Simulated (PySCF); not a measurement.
**C2H2FGaS (SMILES C#C[S][GaH][F]): B3LYP/def2-SVP**

Aim: the vertical ionisation energy of C2H2FGaS at B3LYP/def2-SVP, from 2 runs. The job is set up through a Python script.

The calculation is run with PySCF 2.14.0.

## 1. The molecule

C2H2FGaS: 7 atoms, total charge 0, spin state singlet. As SMILES, `C#C[S][GaH][F]`. Geometry: a GFN2-xTB relaxation, a rough one for these elements and not checked as a minimum. This is one conformer, not always the lowest.

Bond lengths: C1–C2 1.202 Å, C2–S3 1.701 Å, S3–Ga4 2.245 Å, Ga4–F5 1.750 Å, C1–H6 1.050 Å, Ga4–H7 1.551 Å. Angles: C1–C2–S3 175.9°, C2–S3–Ga4 92.5°, S3–Ga4–F5 117.0°, C2–C1–H6 179.5°, S3–Ga4–H7 132.5°, F5–Ga4–H7 110.5°.

## 2. A single-point energy at B3LYP/def2-SVP

The input, input.py:

```python
from pyscf import gto, dft

mol = gto.M(
    atom=[
    ('C', (-0.109920, 0.427670, 2.058720)),
    ('C', (0.402210, -0.234180, 1.196280)),
    ('S', (1.179440, -1.236750, 0.063390)),
    ('Ga', (0.059280, -0.329810, -1.657290)),
    ('F', (-0.993140, 1.021350, -1.296660)),
    ('H', (-0.555220, 1.014100, 2.807010)),
    ('H', (0.017340, -0.662390, -3.171460)),
],
    max_memory=1860,
    spin=0,
    verbose=3,
    basis='def2-svp',
)

mf = dft.RKS(mol, xc='b3lyp')
mf.conv_tol = 1e-10
mf.grids.level = 2
mf.kernel()
if not mf.converged:
    mf = mf.newton().run(mf.mo_coeff, mf.mo_occ)

etot = mf.e_tot
print(f'total energy: {etot:.8f} hartree')
```

Started as:

```console
OMP_NUM_THREADS=1 python input.py
```

Log:

```text
converged SCF energy = -2499.84692199325
total energy: -2499.84692199 hartree
```

Wall time 9.9 s (1 thread of Arm Neoverse V1, shared host); peak memory 0.48 GiB.

## 3. The doublet cation, same level

The input, start.xyz:

```xyz
7

C     -0.109920     0.427670     2.058720
C      0.402210    -0.234180     1.196280
S      1.179440    -1.236750     0.063390
Ga     0.059280    -0.329810    -1.657290
F     -0.993140     1.021350    -1.296660
H     -0.555220     1.014100     2.807010
H      0.017340    -0.662390    -3.171460
```

The input, job.py:

```python
from pyscf import gto, dft

mol = gto.M(
    atom='start.xyz',
    basis='def2-svp',
    charge=1,
    spin=1,
    max_memory=1860,
    verbose=3,
)

ks = dft.UKS(mol)
ks.xc = 'b3lyp'
ks.grids.level = 2
ks.conv_tol = 1e-10
ks.kernel()
if not ks.converged:
    ks = ks.newton().run(ks.mo_coeff, ks.mo_occ)

e_tot = ks.e_tot
print('Final energy', e_tot)
```

Started as:

```console
OMP_NUM_THREADS=1 python job.py
```

Log:

```text
WARN: HOMO -0.364118229469309 >= LUMO -0.363450581109955

converged SCF energy = -2499.50638825448  <S^2> = 0.7589378  2S+1 = 2.0089179
Final energy -2499.506388254479
```

It took 24 s on 1 thread of Arm Neoverse V1, shared host; peak memory 0.49 GiB.

## 4. Results

Level: B3LYP/def2-SVP.

| quantity | value |
| --- | --- |
| singlet C2H2FGaS: total energy | -2499.84692 Eh |
| singlet C2H2FGaS: dipole moment | 1.51 D |
| singlet C2H2FGaS: HOMO energy | -6.88 eV |
| singlet C2H2FGaS: LUMO energy | -1.63 eV |
| singlet C2H2FGaS: HOMO–LUMO gap | 5.25 eV |
| doublet cation: total energy | -2499.50639 Eh |
| doublet cation: HOMO energy (highest over α and β) | -13.88 eV |
| doublet cation: LUMO energy (lowest over α and β) | -11.66 eV |
| doublet cation: ⟨S²⟩ | 0.759 |
| vertical ionisation energy (to the doublet cation) | 9.266 eV |

In words: Removing an electron at fixed nuclei costs 9.27 eV (214 kcal/mol). −ε(HOMO) before ionisation, 6.88 eV, is 2.38 eV below this ionisation energy. Mulliken charges (singlet C2H2FGaS) run from -0.43 on C1 to +0.63 on Ga4; they depend strongly on the basis.
